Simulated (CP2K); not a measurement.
# GFN2-xTB run of C2H7ClGaO− (SMILES C[O][GaH2-][CH2]Cl)

Aim: the energy difference between two shapes of C2H7ClGaO− at GFN2-xTB, from 2 runs. 

The calculation is run with CP2K 2026.2.

1 further run of the same task is left out (it didn't finish).

## Step 1: The structure to begin with

C2H7ClGaO− has 12 atoms, charge -1, and is taken as a singlet. SMILES: `C[O][GaH2-][CH2]Cl`. The shape comes from GFN2-xTB, which is rough for such elements, and wasn't checked as a minimum. This is one conformer, not always the lowest.

Bond lengths: C1–O2 1.384 Å, O2–Ga3 1.757 Å, Ga3–C4 2.066 Å, C4–Cl5 1.792 Å, C1–H6 1.102 Å, C1–H7 1.099 Å, C1–H8 1.100 Å, Ga3–H9 1.564 Å, Ga3–H10 1.565 Å, C4–H11 1.095 Å, C4–H12 1.097 Å. Some angles: C1–O2–Ga3 161.0°, O2–Ga3–C4 110.1°, Ga3–C4–Cl5 96.4°, O2–C1–H6 110.2°, O2–C1–H7 112.0°, O2–C1–H8 111.4°, O2–Ga3–H9 103.3°, O2–Ga3–H10 111.2°, C4–Ga3–H9 112.1°, C4–Ga3–H10 108.0°.

## Step 2: Energy and forces at GFN2-xTB

File molecule.xyz:

```xyz
12

C     -1.623150     0.305910     1.416110
O     -0.296590     0.379210     1.027150
Ga     1.212190     0.033260     0.195470
C      0.881080    -0.126670    -1.838040
Cl    -0.015680    -1.677080    -1.773530
H     -1.943530     1.263830     1.856490
H     -2.288510     0.086750     0.569340
H     -1.776850    -0.478280     2.171490
H      2.109200     1.264260     0.550120
H      1.834320    -1.314080     0.691310
H      1.707890    -0.311590    -2.530950
H      0.199610     0.574480    -2.334960
```

File molecule.inp:

```
&GLOBAL
 PROJECT_NAME molecule
 RUN_TYPE ENERGY_FORCE
 PRINT_LEVEL MEDIUM
&END GLOBAL

&FORCE_EVAL
 METHOD QS
 &DFT
  CHARGE -1
  &QS
   METHOD XTB
   EPS_DEFAULT 1.0E-10
   &XTB
    GFN_TYPE TBLITE
    &TBLITE
     METHOD GFN2
    &END TBLITE
    CHECK_ATOMIC_CHARGES F
   &END XTB
  &END QS
  &POISSON
   PERIODIC NONE
   POISSON_SOLVER ANALYTIC
  &END POISSON
  &SCF
   SCF_GUESS ATOMIC
   EPS_SCF 1.0E-07
   MAX_SCF 150
   ADDED_MOS 4
   &DIAGONALIZATION
    ALGORITHM STANDARD
   &END DIAGONALIZATION
   &MIXING
    METHOD DIRECT_P_MIXING
    ALPHA 0.4
   &END MIXING
   &SMEAR ON
    METHOD FERMI_DIRAC
    ELECTRONIC_TEMPERATURE [K] 300
   &END SMEAR
  &END SCF
  &PRINT
   &MOMENTS
    PERIODIC F
    REFERENCE COM
    MAX_MOMENT 1
   &END MOMENTS
   &MO ON
    ENERGIES T
    OCCUPATION_NUMBERS T
    NDIGITS 6
    &EACH
     QS_SCF 0
    &END EACH
    ADD_LAST NUMERIC
   &END MO
   &HIRSHFELD OFF
   &END HIRSHFELD
  &END PRINT
 &END DFT
 &SUBSYS
  &CELL
   ABC 12.4 10.9 12.7
   PERIODIC NONE
  &END CELL
  &TOPOLOGY
   COORD_FILE_NAME molecule.xyz
   COORD_FILE_FORMAT XYZ
   &CENTER_COORDINATES
   &END CENTER_COORDINATES
  &END TOPOLOGY
 &END SUBSYS
 &PRINT
  &FORCES ON
  &END FORCES
 &END PRINT
&END FORCE_EVAL
```

The run is started by

```sh
OMP_NUM_THREADS=1 cp2k.psmp molecule.inp > molecule.out
```

Standard output:

```text
CP2K| version string:                                       CP2K version 2026.2
[...]
 GLOBAL| Method name                                                        CP2K
[...]
 GLOBAL| Run type                                                   ENERGY_FORCE
[...]
                             - Atoms:                                         12
[...]
                             - Spherical basis functions:                     37
[...]
 Number of electrons:                                                         32
[...]
  *** SCF run converged in    19 steps ***
[...]
  Fermi energy:                                                -0.03358597099770
[...]
 TB_DIPOLE| Moment [Debye]         -1.73965193      -0.30075215      -1.25150418
 TB_DIPOLE| Derivative [a.u.]       0.00000000       0.00000000       0.00000000
[...]
 ENERGY| Total FORCE_EVAL ( QS ) energy [hartree]            -17.921175469410159
 FORCES| Atomic forces [hartree/bohr]
 FORCES|   Atom     x               y               z               |f|
 FORCES|      1  1.22373713E-04  9.71020752E-05  1.21395848E-04   1.97841074E-04
 FORCES|      2 -6.30003097E-05 -1.53258983E-04 -1.51596163E-04   2.24585733E-04
 FORCES|      3 -6.77444134E-05  1.89302639E-04  9.70636312E-05   2.23262498E-04
 FORCES|      4 -8.61204743E-05  2.91472030E-05 -9.66758592E-06   9.14317108E-05
 FORCES|      5  2.52288866E-05  6.82964032E-05 -1.83929647E-05   7.50945841E-05
 FORCES|      6  8.35337602E-06 -2.27334102E-05  2.14033951E-05   3.23216979E-05
 FORCES|      7 -4.70337528E-05 -1.67913668E-06 -3.20077040E-05   5.69164872E-05
 FORCES|      8 -1.03099706E-05 -4.50242686E-06  2.13325225E-05   2.41172937E-05
 FORCES|      9 -2.19501986E-05 -2.77803764E-05 -6.30361940E-05   7.22988402E-05
 FORCES|     10 -3.00827234E-05 -4.80618243E-05 -2.50522577E-05   6.19881023E-05
 FORCES|     11  3.68619264E-05  2.79513835E-05 -2.80841685E-05   5.41184070E-05
 FORCES|     12  1.33423941E-04 -1.53783547E-04  6.66416416E-05   2.14225198E-04
 FORCES| Sum     1.56640109E-16 -1.55935377E-16  5.81674466E-17
[...]
```

Run time: 0.99 s. Hardware: 1 thread of Intel Xeon 6975P-C (Granite Rapids), shared host; peak memory 0.19 GiB.

## Step 3: The distorted shape

File molecule.xyz:

```xyz
12

C     -1.608013     0.231353     1.374499
O     -0.371183     0.267169     1.050094
Ga     1.149006     0.088562     0.184662
C      0.821994    -0.046400    -1.800955
Cl     0.048023    -1.749616    -1.709577
H     -1.899513     1.163351     1.823135
H     -2.230789    -0.002463     0.522834
H     -1.762426    -0.540842     2.068870
H      1.982365     1.311691     0.558040
H      1.750055    -1.287369     0.761303
H      1.729447    -0.351155    -2.585999
H      0.135935     0.591628    -2.377041
```

File gas.inp:

```
&GLOBAL
    PROJECT_NAME gas
    RUN_TYPE ENERGY_FORCE
    PRINT_LEVEL MEDIUM
&END GLOBAL

&FORCE_EVAL
    METHOD QS
    &DFT
        CHARGE -1
        MULTIPLICITY 1
        &QS
            METHOD XTB
            EPS_DEFAULT 1.0E-10
            &XTB
                GFN_TYPE TBLITE
                &TBLITE
                    METHOD GFN2
                &END TBLITE
                CHECK_ATOMIC_CHARGES F
            &END XTB
        &END QS
        &POISSON
            PERIODIC NONE
            POISSON_SOLVER ANALYTIC
        &END POISSON
        &SCF
            SCF_GUESS ATOMIC
            EPS_SCF 1.0E-07
            MAX_SCF 150
            ADDED_MOS 4
            &DIAGONALIZATION
                ALGORITHM STANDARD
            &END DIAGONALIZATION
            &MIXING
                METHOD DIRECT_P_MIXING
                ALPHA 0.4
            &END MIXING
            &SMEAR ON
                METHOD FERMI_DIRAC
                ELECTRONIC_TEMPERATURE [K] 300
            &END SMEAR
        &END SCF
        &PRINT
            &MOMENTS
                PERIODIC F
                REFERENCE COM
                MAX_MOMENT 1
            &END MOMENTS
            &MO ON
                ENERGIES T
                OCCUPATION_NUMBERS T
                NDIGITS 6
                &EACH
                    QS_SCF 0
                &END EACH
                ADD_LAST NUMERIC
            &END MO
            &HIRSHFELD OFF
            &END HIRSHFELD
        &END PRINT
    &END DFT
    &SUBSYS
        &CELL
            ABC [angstrom] 12.2 11.1 12.7
            PERIODIC NONE
        &END CELL
        &TOPOLOGY
            COORD_FILE_NAME molecule.xyz
            COORD_FILE_FORMAT XYZ
            &CENTER_COORDINATES
            &END CENTER_COORDINATES
        &END TOPOLOGY
    &END SUBSYS
    &PRINT
        &FORCES ON
        &END FORCES
    &END PRINT
&END FORCE_EVAL
```

The run is started by

```sh
OMP_NUM_THREADS=1 cp2k.psmp -i gas.inp -o gas.out
```

Standard output:

```text
CP2K| version string:                                       CP2K version 2026.2
[...]
 GLOBAL| Method name                                                        CP2K
[...]
 GLOBAL| Run type                                                   ENERGY_FORCE
[...]
                             - Atoms:                                         12
[...]
                             - Spherical basis functions:                     37
[...]
 Number of electrons:                                                         32
[...]
  *** SCF run converged in    20 steps ***
[...]
  Fermi energy:                                                -0.06696978711297
[...]
 TB_DIPOLE| Moment [Debye]         -1.28073435      -0.06394114      -1.67368237
 TB_DIPOLE| Derivative [a.u.]       0.00000000       0.00000000       0.00000000
[...]
 ENERGY| Total FORCE_EVAL ( QS ) energy [hartree]            -17.894644725151959
 FORCES| Atomic forces [hartree/bohr]
 FORCES|   Atom     x               y               z               |f|
 FORCES|      1 -5.61842008E-02  1.88018868E-03  3.65059550E-03   5.63340606E-02
 FORCES|      2  1.01606088E-01  7.32285646E-03 -3.06462349E-02   1.06379571E-01
 FORCES|      3  6.12462487E-04 -1.52751902E-02  1.15115369E-02   1.91369284E-02
 FORCES|      4  3.01637950E-02 -3.63207404E-02 -4.39744653E-02   6.45197978E-02
 FORCES|      5  2.10094327E-03  2.10908911E-02  2.77318293E-04   2.11970884E-02
 FORCES|      6 -1.60311670E-02  1.79610966E-02  7.77574444E-03   2.52994369E-02
 FORCES|      7 -1.85791466E-02  2.39576703E-03 -1.13763985E-02   2.19168162E-02
 FORCES|      8 -1.49030053E-02 -2.71126430E-02  3.04106430E-02   4.33820491E-02
 FORCES|      9  4.52108291E-03  5.81048109E-03  1.75206068E-03   7.56780006E-03
 FORCES|     10  4.80299066E-04  8.04373827E-03 -4.77911115E-03   9.36868806E-03
 FORCES|     11 -3.44351296E-02  2.04935507E-02  3.31100570E-02   5.19811470E-02
 FORCES|     12  6.47978184E-04 -6.28999637E-03  2.28825403E-03   6.72458449E-03
 FORCES| Sum    -1.08420217E-17 -2.94902991E-17  1.56558794E-16
[...]
```

Run time: 1 s. Hardware: 1 thread of Intel Xeon 6975P-C (Granite Rapids), shared host; peak memory 0.19 GiB.

## Step 4: Summary of results

At GFN2-xTB:

| quantity | value |
| --- | --- |
| first shape: total energy | -17.92118 Eh |
| first shape: HOMO energy | -5.90 eV |
| first shape: LUMO energy | -0.04 eV |
| first shape: HOMO–LUMO gap | 5.87 eV |
| first shape: largest force on an atom | 0.012 eV/Å |
| distorted shape: total energy | -17.89464 Eh |
| distorted shape: HOMO energy | -6.02 eV |
| distorted shape: LUMO energy | -0.94 eV |
| distorted shape: HOMO–LUMO gap | 5.07 eV |
| distorted shape: largest force on an atom | 5.470 eV/Å |
| energy change with the atoms displaced | 0.722 eV |

With the atoms displaced the energy rises by 0.72 eV (69.7 kJ/mol).
